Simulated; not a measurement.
# BeS5: what a guessed cell relaxes into, part 2 of 2

Aim: relax a trial structure of BeS5 and see where it ends.

DFT PBE, scalar-relativistic, plane waves, PAW.

### Step 4. Final relaxation

The end of the coarse run is made exact in the group found at a tolerance of 0.06 Å and reduced to its primitive cell.

Contents of input.yaml:

```yaml
crystal:
  lattice:
    - [0.0, 3.6926513475, 3.6926513475]
    - [3.6926513475, 0.0, 3.6926513475]
    - [3.6926513475, 3.6926513475, 0.0]
  atoms:
    - { symbol: Be, position: [0.0, 0.0, 0.0] }
    - { symbol: S, position: [0.75, 0.75, 0.75] }
    - { symbol: S, position: [0.3784795019, 0.3784795019, 0.8645614942] }
    - { symbol: S, position: [0.3784795019, 0.8645614942, 0.3784795019] }
    - { symbol: S, position: [0.3784795019, 0.3784795019, 0.3784795019] }
    - { symbol: S, position: [0.8645614942, 0.3784795019, 0.3784795019] }
basis:
  ecutwfc: 420
kpoints:
  mp_grid: { grid: [10, 10, 10] }
hamiltonian:
  xc: pbe
scf:
  occupations: { method: gaussian, width: 0.1 }
output:
  forces: true
  stress: true
  eigenvalues: true
  write_density: true
  write_potential: true
  elf: true
  volumetric_format: npy
relax:
  adjacent_minimum: "off"
  f_tol: 0.01
  max_steps: 80
  cell: { stress_tol: 0.05 }
```

On the command line:

```console
$ dft run input.yaml --threads 1 --pin off --max-ram 2560MiB --backend cpu --events-out ev --progress --plain --runs-dir out
```

Standard output:

```text
Warning: RAYON_NUM_THREADS=1 ignored (pool sized by the plan → 1); use --threads N
Engine: dft, x86_64-unknown-linux-gnu
Pseudopotentials: kind: paw
Pseudopotential: Be, paw, valence charge 2, recommended cutoff 420 eV (normal), Be.paw
Pseudopotential: S, paw, valence charge 6, recommended cutoff 420 eV (normal), S.paw
Functional definition: PBE
  parameter kappa = 0.804
  parameter beta = 0.06672455060314922
  exchange = pbe_x(kappa = kappa, mu = beta*pi^2/3)
  correlation = pbe_c(beta = beta)
Crystal: 6 atoms, lattice volume = 100.704 Å³
Basis set: ecut = 420 eV, 1989 PW (Γ), exchange–correlation on 72×72×72 points (8 copies of the dense FFT grid, shifted against one another)
Bands: 22, of which v1, the nominal top of the filled ones, is band 16 counted from 1 (15 counted from 0)
Symmetry: 24 space group operations
Space group: F-43m (ITA 216), of the structure as read, at distance tolerance 4.7e-5 Å
k-points: 47 of 1000 (time reversal used)
Non-local potential: Be, projectors of the file, l = 0: 2, l = 1: 2, l = 2: 1
Non-local potential: S, projectors of the file, l = 0: 2, l = 1: 2, l = 2: 2
PAW form: soft (Blöchl's): semilocal exchange-correlation on the pseudo side does not see the compensation charge
PAW one-centre angular grid: Be, 110 points (default); XC on 64 Gauss nodes
PAW one-centre angular grid: S, 110 points (default); XC on 64 Gauss nodes
Initial density: superposition of atomic densities (neutral atoms: chi_scale 0, normalization atom), corrected by the library's trained network
Initial wavefunctions: pseudopotential atomic-orbital guess
Functional: x = pbe(κ = 0.804, μ = 0.2195149727645171), c = pbe(β = 0.06672455060314922)
SCF iter   1: F=—  HF=-4595.400317 eV  |F-HF|=—  |Δ(HF+E_count)|=         —  Δρ=5.52e-3  dr2=9.53e-2  ethr=1.77e-3  ⟨swp⟩=8.4  Hψ=5745  notcnv=0
preconditioner: auto → Kerker (q_TF=auto, 2.254 Å⁻¹)  [metal: Δε(μ)=0.018 eV  Ē_g=7.924 eV  σ=0.100 eV  W_gap=0.10  n_scr=14 (ndim 8)  ℏωp=20.9 eV  f_vac=0.000  D(μ)=6.89/eV (n_scr^D=64)]
SCF iter   2: F=—  HF=-4595.388491 eV  |F-HF|=—  |Δ(HF+E_count)|=   1.18e-2  Δρ=3.20e-3  dr2=3.38e-2  ethr=2.98e-4  ⟨swp⟩=1.0  Hψ=1410  notcnv=0
SCF iter   3: F=—  HF=-4595.383988 eV  |F-HF|=—  |Δ(HF+E_count)|=   4.50e-3  Δρ=5.45e-4  dr2=3.99e-4  ethr=1.06e-4  ⟨swp⟩=1.8  Hψ=1328  notcnv=0
SCF iter   4: F=—  HF=-4595.383930 eV  |F-HF|=—  |Δ(HF+E_count)|=   5.85e-5  Δρ=1.61e-4  dr2=6.20e-5  ethr=1.25e-6  ⟨swp⟩=2.4  Hψ=1580  notcnv=0
SCF iter   5: F=—  HF=-4595.383912 eV  |F-HF|=—  |Δ(HF+E_count)|=   1.70e-5  Δρ=6.89e-5  dr2=9.36e-6  ethr=1.94e-7  ⟨swp⟩=1.1  Hψ=1012  notcnv=0
SCF iter   6: F=—  HF=-4595.383911 eV  |F-HF|=—  |Δ(HF+E_count)|=   1.80e-6  Δρ=1.34e-5  dr2=3.45e-7  ethr=2.92e-8  ⟨swp⟩=2.2  Hψ=1386  notcnv=0
SCF iter   7: F=-4595.383911 eV  HF=-4595.383911 eV  |F-HF|=3.11e-9  |Δ(HF+E_count)|=   5.83e-8  Δρ=1.85e-6  dr2=6.38e-9  ethr=3.13e-10  ⟨swp⟩=9.9  Hψ=6567  notcnv=0
SCF 1 converged in 7 iterations: F = -4595.383911 eV  dr2 = 6.38e-9
relax step   1: F+E_penalty+E_count = -4595.38391062 eV  Δ(F+E_penalty+E_count) = +0.000e0 eV  max|allowed force component| = 2.777e-2 eV/Å  Δτ_max = 0.0000 Å  P = -1.701 GPa  Ω = 100.704 Å³  (7 SCF iters, dr2 threshold 1.00e-7 eV, accepted)
Crystal: 6 atoms, lattice volume = 98.277 Å³
Basis set: ecut = 420 eV, 1917 PW (Γ), exchange–correlation on 72×72×72 points (8 copies of the dense FFT grid, shifted against one another)
Initial density: handed on by an earlier stage of this run
Initial wavefunctions: those handed on with the density
iter 1 solved again at ethr=1.58e-6 eV; its pass at ethr=3.10e-3 eV (dr2=5.05e-4 eV) is discarded
SCF iter   1: F=—  HF=-4595.400281 eV  |F-HF|=—  |Δ(HF+E_count)|=         —  Δρ=4.88e-4  dr2=4.76e-4  ethr=1.58e-6  ⟨swp⟩=1.0  Hψ=6005  notcnv=0
preconditioner: auto → Kerker (q_TF=auto, 2.263 Å⁻¹)  [metal: Δε(μ)=0.006 eV  Ē_g=8.037 eV  σ=0.100 eV  W_gap=0.03  n_scr=14 (ndim 8)  ℏωp=21.2 eV  f_vac=0.000  D(μ)=6.82/eV (n_scr^D=64)]
SCF iter   2: F=—  HF=-4595.400212 eV  |F-HF|=—  |Δ(HF+E_count)|=   6.95e-5  Δρ=3.03e-4  dr2=1.86e-4  ethr=1.49e-6  ⟨swp⟩=1.0  Hψ=1034  notcnv=0
SCF iter   3: F=—  HF=-4595.400179 eV  |F-HF|=—  |Δ(HF+E_count)|=   3.23e-5  Δρ=3.05e-5  dr2=1.30e-6  ethr=5.80e-7  ⟨swp⟩=2.3  Hψ=1457  notcnv=0
iter 4 did not close the SCF: its close was put off for the readings that it lacked (scf_convergence_deferred on its scf_iter line)
SCF iter   4: F=-4595.400179 eV  HF=-4595.400179 eV  |F-HF|=7.11e-9  |Δ(HF+E_count)|=   2.13e-7  Δρ=6.17e-6  dr2=3.81e-8  ethr=4.07e-9  ⟨swp⟩=2.3  Hψ=1733  notcnv=0
iter 5 did not close the SCF: its close was put off for the readings that it lacked (scf_convergence_deferred on its scf_iter line)
SCF iter   5: F=-4595.400179 eV  HF=-4595.400179 eV  |F-HF|=1.13e-10  |Δ(HF+E_count)|=   4.19e-9  Δρ=1.13e-6  dr2=1.01e-9  ethr=1.19e-10  ⟨swp⟩=2.3  Hψ=1547  notcnv=0
SCF iter   6: F=-4595.400179 eV  HF=-4595.400179 eV  |F-HF|=1.27e-11  |Δ(HF+E_count)|=  3.32e-10  Δρ=2.03e-7  dr2=5.30e-11  ethr=3.14e-12  ⟨swp⟩=4.0  Hψ=5034  notcnv=0
SCF 2 converged in 6 iterations: F = -4595.400179 eV  dr2 = 5.30e-11
relax step   2: F+E_penalty+E_count = -4595.40017924 eV  Δ(F+E_penalty+E_count) = -1.627e-2 eV  max|allowed force component| = 4.193e-2 eV/Å  Δτ_max = 0.0058 Å  P = -0.209 GPa  Ω = 98.277 Å³  energy of the carried Pulay correction = +1.376e-4 eV  (6 SCF iters, dr2 threshold 6.00e-7 eV, accepted)
Crystal: 6 atoms, lattice volume = 97.720 Å³
iter 1 solved again at ethr=2.00e-7 eV; its pass at ethr=3.10e-3 eV (dr2=6.40e-5 eV) is discarded
SCF iter   1: F=—  HF=-4595.401711 eV  |F-HF|=—  |Δ(HF+E_count)|=         —  Δρ=2.32e-4  dr2=6.95e-5  ethr=2.00e-7  ⟨swp⟩=2.7  Hψ=5982  notcnv=0
preconditioner: auto → Kerker (q_TF=auto, 2.265 Å⁻¹)  [metal: Δε(μ)=0.002 eV  Ē_g=8.064 eV  σ=0.100 eV  W_gap=0.01  n_scr=14 (ndim 8)  ℏωp=21.2 eV  f_vac=0.000  D(μ)=6.91/eV (n_scr^D=64)]
SCF iter   2: F=—  HF=-4595.401694 eV  |F-HF|=—  |Δ(HF+E_count)|=   1.72e-5  Δρ=1.34e-4  dr2=2.09e-5  ethr=2.00e-7  ⟨swp⟩=1.0  Hψ=1034  notcnv=0
SCF iter   3: F=—  HF=-4595.401695 eV  |F-HF|=—  |Δ(HF+E_count)|=   3.78e-7  Δρ=1.37e-5  dr2=2.05e-7  ethr=6.52e-8  ⟨swp⟩=1.3  Hψ=1197  notcnv=0
iter 4 did not close the SCF: its close was put off for the readings that it lacked (scf_convergence_deferred on its scf_iter line)
SCF iter   4: F=-4595.401695 eV  HF=-4595.401695 eV  |F-HF|=3.86e-9  |Δ(HF+E_count)|=   3.35e-8  Δρ=2.45e-6  dr2=8.92e-9  ethr=6.40e-10  ⟨swp⟩=2.7  Hψ=1772  notcnv=0
iter 5 did not close the SCF: its close was put off for the readings that it lacked (scf_convergence_deferred on its scf_iter line)
SCF iter   5: F=-4595.401695 eV  HF=-4595.401695 eV  |F-HF|=1.02e-10  |Δ(HF+E_count)|=  4.17e-10  Δρ=6.00e-7  dr2=3.60e-10  ethr=2.79e-11  ⟨swp⟩=2.4  Hψ=1637  notcnv=0
SCF iter   6: F=-4595.401695 eV  HF=-4595.401695 eV  |F-HF|=2.73e-12  |Δ(HF+E_count)|=  2.09e-11  Δρ=1.19e-7  dr2=1.58e-11  ethr=1.12e-12  ⟨swp⟩=3.9  Hψ=4728  notcnv=0
SCF 3 converged in 6 iterations: F = -4595.401695 eV  dr2 = 1.58e-11
relax step   3: F+E_penalty+E_count = -4595.40169456 eV  Δ(F+E_penalty+E_count) = -1.515e-3 eV  max|allowed force component| = 4.014e-2 eV/Å  Δτ_max = 0.0048 Å  P = +0.132 GPa  Ω = 97.720 Å³  energy of the carried Pulay correction = +1.696e-4 eV  (6 SCF iters, dr2 threshold 1.10e-7 eV, accepted)
Crystal: 6 atoms, lattice volume = 97.656 Å³
iter 1 solved again at ethr=1.82e-5 eV; its pass at ethr=3.10e-3 eV (dr2=5.82e-3 eV) is discarded
SCF iter   1: F=—  HF=-4595.407364 eV  |F-HF|=—  |Δ(HF+E_count)|=         —  Δρ=2.21e-3  dr2=6.74e-3  ethr=1.82e-5  ⟨swp⟩=1.9  Hψ=6166  notcnv=0
preconditioner: auto → Kerker (q_TF=auto, 2.265 Å⁻¹)  [metal: Δε(μ)=0.009 eV  Ē_g=8.051 eV  σ=0.100 eV  W_gap=0.05  n_scr=14 (ndim 8)  ℏωp=21.3 eV  f_vac=0.000  D(μ)=7.42/eV (n_scr^D=64)]
SCF iter   2: F=—  HF=-4595.407145 eV  |F-HF|=—  |Δ(HF+E_count)|=   2.19e-4  Δρ=1.27e-3  dr2=2.08e-3  ethr=1.82e-5  ⟨swp⟩=1.0  Hψ=1034  notcnv=0
SCF iter   3: F=—  HF=-4595.407141 eV  |F-HF|=—  |Δ(HF+E_count)|=   4.47e-6  Δρ=1.17e-4  dr2=1.10e-5  ethr=6.50e-6  ⟨swp⟩=1.1  Hψ=1044  notcnv=0
SCF iter   4: F=—  HF=-4595.407137 eV  |F-HF|=—  |Δ(HF+E_count)|=   4.01e-6  Δρ=1.52e-5  dr2=2.78e-7  ethr=3.43e-8  ⟨swp⟩=2.4  Hψ=1638  notcnv=0
iter 5 did not close the SCF: its close was put off for the readings that it lacked (scf_convergence_deferred on its scf_iter line)
SCF iter   5: F=-4595.407137 eV  HF=-4595.407137 eV  |F-HF|=3.17e-10  |Δ(HF+E_count)|=   4.27e-8  Δρ=3.08e-6  dr2=7.22e-9  ethr=8.70e-10  ⟨swp⟩=2.2  Hψ=1728  notcnv=0
SCF iter   6: F=-4595.407137 eV  HF=-4595.407137 eV  |F-HF|=1.40e-10  |Δ(HF+E_count)|=   1.62e-9  Δρ=4.23e-7  dr2=3.25e-10  ethr=2.26e-11  ⟨swp⟩=4.0  Hψ=5334  notcnv=0
SCF 4 converged in 6 iterations: F = -4595.407137 eV  dr2 = 3.25e-10
relax step   4: F+E_penalty+E_count = -4595.40713670 eV  Δ(F+E_penalty+E_count) = -5.442e-3 eV  max|allowed force component| = 6.862e-3 eV/Å  Δτ_max = 0.0373 Å  P = +0.035 GPa  Ω = 97.656 Å³  energy of the carried Pulay correction = +1.733e-4 eV  (6 SCF iters, dr2 threshold 1.01e-7 eV, accepted)
Initial wavefunctions: pseudopotential atomic-orbital guess (no wavefunctions were taken with the density)
iter 1 solved again at ethr=1.23e-6 eV; its pass at ethr=3.10e-3 eV (dr2=3.93e-4 eV) is discarded
SCF iter   1: F=—  HF=-4595.406981 eV  |F-HF|=—  |Δ(HF+E_count)|=         —  Δρ=8.89e-6  dr2=2.91e-8  ethr=1.23e-6  ⟨swp⟩=2.3  Hψ=7923  notcnv=0
eigensolver tolerance schedule: the retry pair's looser diagonalisation over-reported the residual by 13480.27 of it (diagonalisation noise at an unbounded share of the residual, at the tolerance the schedule requests for it); recorded, not acted on — ethr = c·dr2/N_el stays at c = 1.0e-1
preconditioner: auto → Kerker (q_TF=auto, 2.265 Å⁻¹)  [metal: Δε(μ)=0.001 eV  Ē_g=8.044 eV  σ=0.100 eV  W_gap=0.00  n_scr=14 (ndim 8)  ℏωp=21.3 eV  f_vac=0.000  D(μ)=7.48/eV (n_scr^D=64)]
SCF iter   2: F=—  HF=-4595.406976 eV  |F-HF|=—  |Δ(HF+E_count)|=   4.84e-6  Δρ=4.53e-6  dr2=2.55e-9  ethr=9.10e-11  ⟨swp⟩=3.0  Hψ=2397  notcnv=0
SCF iter   3: F=—  HF=-4595.406976 eV  |F-HF|=—  |Δ(HF+E_count)|=   1.89e-8  Δρ=2.28e-6  dr2=6.77e-10  ethr=7.98e-12  ⟨swp⟩=2.6  Hψ=1829  notcnv=0
iter 4 did not close the SCF: its close was put off for the readings that it lacked (scf_convergence_deferred on its scf_iter line)
SCF iter   4: F=-4595.406976 eV  HF=-4595.406976 eV  |F-HF|=1.82e-12  |Δ(HF+E_count)|=   6.25e-9  Δρ=8.47e-8  dr2=8.69e-12  ethr=2.12e-12  ⟨swp⟩=2.0  Hψ=1796  notcnv=0
iter 5 did not close the SCF: its close was put off for the readings that it lacked (scf_convergence_deferred on its scf_iter line)
SCF iter   5: F=-4595.406976 eV  HF=-4595.406976 eV  |F-HF|=2.73e-12  |Δ(HF+E_count)|=  2.73e-12  Δρ=2.93e-8  dr2=1.64e-12  ethr=1.00e-12  ⟨swp⟩=1.0  Hψ=1034  notcnv=0
iter 6 did not close the SCF: its close was put off for the readings that it lacked (scf_convergence_deferred on its scf_iter line)
SCF iter   6: F=-4595.406976 eV  HF=-4595.406976 eV  |F-HF|=9.09e-13  |Δ(HF+E_count)|=    0.00e0  Δρ=1.47e-8  dr2=3.80e-13  ethr=1.00e-12  ⟨swp⟩=1.0  Hψ=1034  notcnv=0
iter 7 did not close the SCF: its close was put off for the readings that it lacked (scf_convergence_deferred on its scf_iter line)
SCF iter   7: F=-4595.406976 eV  HF=-4595.406976 eV  |F-HF|=0.00e0  |Δ(HF+E_count)|=  1.82e-12  Δρ=5.59e-9  dr2=5.62e-14  ethr=1.00e-12  ⟨swp⟩=1.0  Hψ=1034  notcnv=0
SCF iter   8: F=-4595.406976 eV  HF=-4595.406976 eV  |F-HF|=9.09e-13  |Δ(HF+E_count)|=  9.09e-13  Δρ=1.21e-9  dr2=2.88e-15  ethr=1.00e-12  ⟨swp⟩=2.0  Hψ=3012  notcnv=0
SCF 5 converged in 8 iterations: F = -4595.406976 eV  dr2 = 2.88e-15
relax step   5: F+E_penalty+E_count = -4595.40697647 eV  Δ(F+E_penalty+E_count) = +1.602e-4 eV  max|allowed force component| = 6.864e-3 eV/Å  Δτ_max = 0.0000 Å  P = +0.034 GPa  Ω = 97.656 Å³  stress off target by 3.38e-2 GPa  SCF on the basis re-selected at this cell (its energy is not comparable with the rows above)  (8 SCF iters)
basis re-selected at this cell: Δ(F+E_penalty+E_count) = +1.602e-4 eV, ΔP = -0.001 GPa vs the last step (what re-selecting the basis moved, of the pressure what is left beyond the Pulay correction that the steps carried, after the strain that the cell walked since its last selection, with what the two solves' SCF thresholds leave and, on support functions, any second-order correction that the steps lacked; it is no measure of the basis error at this ecutwfc). This SCF's stress stands 3.38e-2 GPa from its target on what of the cell is left free (relax.cell.stress_tol is 5.00e-2 GPa) and its largest allowed force component is 6.86e-3 eV/Å (relax.f_tol is 1.00e-2 eV/Å): within both
SCF converged after 8 iterations
Free energy (F): -4595.406976 eV
Harris-Foulkes:  -4595.406976 eV  (|F-HF|=9.09e-13)
Internal energy: -4595.369557 eV  (E = F + TS)
E sigma→0 (E₀):  -4595.388267 eV
Entropy (-TS):   -0.037419 eV (-6.237 meV/atom)
Fermi energy:    7.992834 eV
--- Per-component energies (eV) ---
  E_band       = 48.863832
  E_kinetic    = 536.465566
  E_local      = -460.538769  (includes V_loc(G=0)·N_el)
  E_nonlocal   = 151.565694
  E_hartree    = 147.741234
  E_xc         = -497.791579
  E_vxc        = -448.607532  (∫ρ·V_xc dr)
  E_paw        = -3059.625735  (= ΣΔE_a)
  E_vpaw       = -25.503604  (= ΣTr[D̂ρ^β])
  E_aug_tail   = 0.000008  (compensation charges beyond the density's cutoff)
  E_ewald      = -1413.185977
  E_smearing   = -0.037419  (= −TS)
  E_closure    = 0.000000  (closes the sum)
  Σ components = -4595.406976   (vs F -4595.406976, Δ=0.00e0)
--- Forces (eV/Å), atoms counted from 1 ---
  atom   1  Be    -0.00000000    -0.00000000     0.00000000
  atom   2  S     -0.00000000    -0.00000000     0.00000000
  atom   3  S      0.00686380     0.00686380    -0.00686380
  atom   4  S      0.00686380    -0.00686380     0.00686380
  atom   5  S     -0.00686380    -0.00686380    -0.00686380
  atom   6  S     -0.00686380     0.00686380     0.00686380
  max |Σ_I F_I| component: 6.25e-17 eV/Å
--- Stress (GPa, compression-positive) ---
        0.033809       0.000000       0.000000
        0.000000       0.033809      -0.000000
        0.000000       0.000000       0.033809
  P = ⅓ Tr σ = 0.0338 GPa (0.338 kbar)
--- Band table (eV; the first three rows and the last of 47) ---
  k-point 0: bands = ["-8.9890", "-3.7733", "-3.7733", "-3.7733", "-3.5193", "-0.9721", "1.5700", "1.5700", "1.5700", "3.6917", "3.6917", "5.8732", "5.8732", "5.8732", "6.8694", "9.6441", "9.6441", "9.6441", "10.2532", "10.2532", "10.2532", "12.9028"]
  k-point 1: bands = ["-8.9309", "-4.1253", "-3.7922", "-3.7922", "-3.4999", "-0.7009", "1.6466", "1.6466", "1.7304", "3.6003", "3.6003", "5.6615", "6.0977", "6.0977", "7.2931", "9.3395", "9.3395", "9.6500", "9.8016", "10.2321", "10.2321", "12.6062"]
  k-point 2: bands = ["-8.7609", "-4.8098", "-3.8400", "-3.8400", "-3.5401", "-0.1766", "1.8205", "1.8205", "2.2007", "3.5008", "3.5008", "5.4849", "6.6002", "6.6002", "7.9548", "8.5244", "8.5244", "8.9518", "9.6654", "10.3193", "10.3193", "11.8548"]
  k-point 46: bands = ["-7.1761", "-7.0940", "-4.9417", "-4.2774", "-3.2926", "1.7528", "1.9509", "2.5635", "4.2478", "4.7047", "4.8741", "5.1880", "5.2319", "6.7266", "7.5455", "7.9048", "8.1469", "8.2899", "8.8076", "9.2811", "9.4323", "10.8916"]
--- Relaxed structure (4 steps of the walk, 4 accepted, 1 SCFs on fresh bases) ---
  F+E_penalty+E_count = -4595.40697647 eV   max|allowed force component| = 6.864e-3 eV/Å   (the final SCF, on the basis selected at the relaxed cell)
  cell:  # Å, volume = 97.6564 Å³
    - [-2.7480360391419933e-33, 3.655023973347468, 3.655023973347468]
    - [3.655023973347468, 2.4427344531368733e-33, 3.655023973347468]
    - [3.655023973347468, 3.655023973347468, -5.802214503558187e-33]
  atoms:
    - { symbol: Be, position: [2.936107610645687e-20, 4.8935126844089926e-20, -2.9361076106457004e-20] }
    - { symbol: S, position: [0.75, 0.75, 0.75] }
    - { symbol: S, position: [0.3747343612793978, 0.3747343612793978, 0.8757969161618062] }
    - { symbol: S, position: [0.3747343612793978, 0.8757969161618062, 0.37473436127939774] }
    - { symbol: S, position: [0.3747343612793978, 0.3747343612793978, 0.3747343612793978] }
    - { symbol: S, position: [0.8757969161618062, 0.3747343612793978, 0.37473436127939774] }
```

It took 47 s on 1 thread of Intel Xeon Platinum 8259CL at 2.50GHz (Skylake/Cascade Lake), shared host; peak memory 0.45 GiB.

The steps of the relaxation:

| step | E - E(step 1) (eV/cell) | largest force component (eV/Å) | pressure (GPa) | volume (Å³) |
| --- | --- | --- | --- | --- |
| 1 | 0.0000 | 0.0278 | -1.70 | 100.70 |
| 2 | -0.0163 | 0.0419 | -0.21 | 98.28 |
| 3 | -0.0178 | 0.0401 | 0.13 | 97.72 |
| 4 | -0.0232 | 0.0069 | 0.03 | 97.66 |
| 5 | -0.0231 | 0.0069 | 0.03 | 97.66 |

Step 1 is the start. Step 5 repeats the geometry before it on a plane-wave basis chosen anew for that cell, so its energy need not be comparable with the rows above.

Lengths and angles in the start's conventional setting:

|  | before | after | change |
| --- | --- | --- | --- |
| a (Å) | 7.385 | 7.310 | -1.0 % |
| b (Å) | 7.385 | 7.310 | -1.0 % |
| c (Å) | 7.385 | 7.310 | -1.0 % |
| volume (Å³/atom) | 16.78 | 16.28 | -3.0 % |
| shortest distance (Å) | 2.538 | 2.579 | +1.6 % |
| space group (0.01 Å) | F-43m | F-43m | same |

The run keeps the 24 symmetry operations of the start, so it could not have lowered the symmetry.

The maps below are laid out on this run's own conventional cell (a, b, c = 7.310, 7.310, 7.310 Å).

Density in a lattice plane of the grid's cell (edges 7.31 and 7.31 Å, at 0.125 of the third edge), which holds S.

Ten even steps from '0' (0.08 e/Å³) to '9' (1.08 e/Å³):
```
000001369997311110000000
000001598479410000000000
000001597489410011211000
001112379996210123432100
124543234542100124542100
269997321110000123432101
498479510000000011211001
497489510000000000000001
379996310000000000001111
234542100000000000124543
311110000000000001369997
410000000000000001598479
410011211000000001597489
210123432100001112379996
100124542100124543234542
000123432101269997321110
000011211001498479510000
000000000001497489510000
000000001111379996310000
000000124543234542100000
```
Columns run along the first of these edges and rows up along the second, over one cell in 24 and 20 even steps from the bottom left corner. Atoms in the plane (fractional): S at (0.13, 0.63), S at (0.63, 0.13), S at (0.37, 0.87), S at (0.87, 0.37).

ELF in the same plane.

Ten even steps from '0' (0.09) to '9' (0.84):
```
432113899899622221000133
221015994049830001222222
011014893049830025676310
024323699899720268998510
379985358997300489998400
799899632342001589986202
894039841011001367652003
893049951012222222210003
699899831123433100012222
358887310134443101378885
622221000133432113899899
830001222222221015994049
830025676310011014893049
720268998510024323699899
300489998400379985358997
001589986202799899632342
001367652003894039841011
222222210003893049951012
433100012222699899831123
443101378885358887310134
```
Columns run along the first of these edges and rows up along the second, over one cell in 24 and 20 even steps from the bottom left corner. Atoms in the plane (fractional): S at (0.13, 0.63), S at (0.63, 0.13), S at (0.37, 0.87), S at (0.87, 0.37).

Both are smooth fields of the valence electrons: close to the nuclei they are not physical.

Maxima of ELF outside the ion cores: 0.87 in the shell around S, 0.8 Å from S; 0.87 beside S, off the lines to its neighbours, 0.8 Å from S; 0.48 in the shell around Be, 0.8 Å from Be.

### Step 5. Outcome

What follows sums up all 2 parts. Changes of volume or cell count from the first structure of part 1.

```
                              quantity                                                                      value
symmetry at the end (tolerance 0.05 Å)                                                space group F-43m (No. 216)
                     conventional cell  a = 7.310 Å, b = 7.310 Å, c = 7.310 Å, α = 90.00°, β = 90.00°, γ = 90.00°
                                volume                                                              16.28 Å³/atom
              energy over the elements                                                              +1.28 eV/atom
                       gap on the mesh                                                               none (metal)
```

The space group F-43m (No. 216) is kept, and the volume per atom shrinks by 28.7 % from the first guess. With a positive formation energy it can't be a ground state. No finished test with a distortion of lower symmetry is shown, so the end may be a saddle point. The final runs have no spin polarisation, so no magnetic state was tried and one may lie lower.
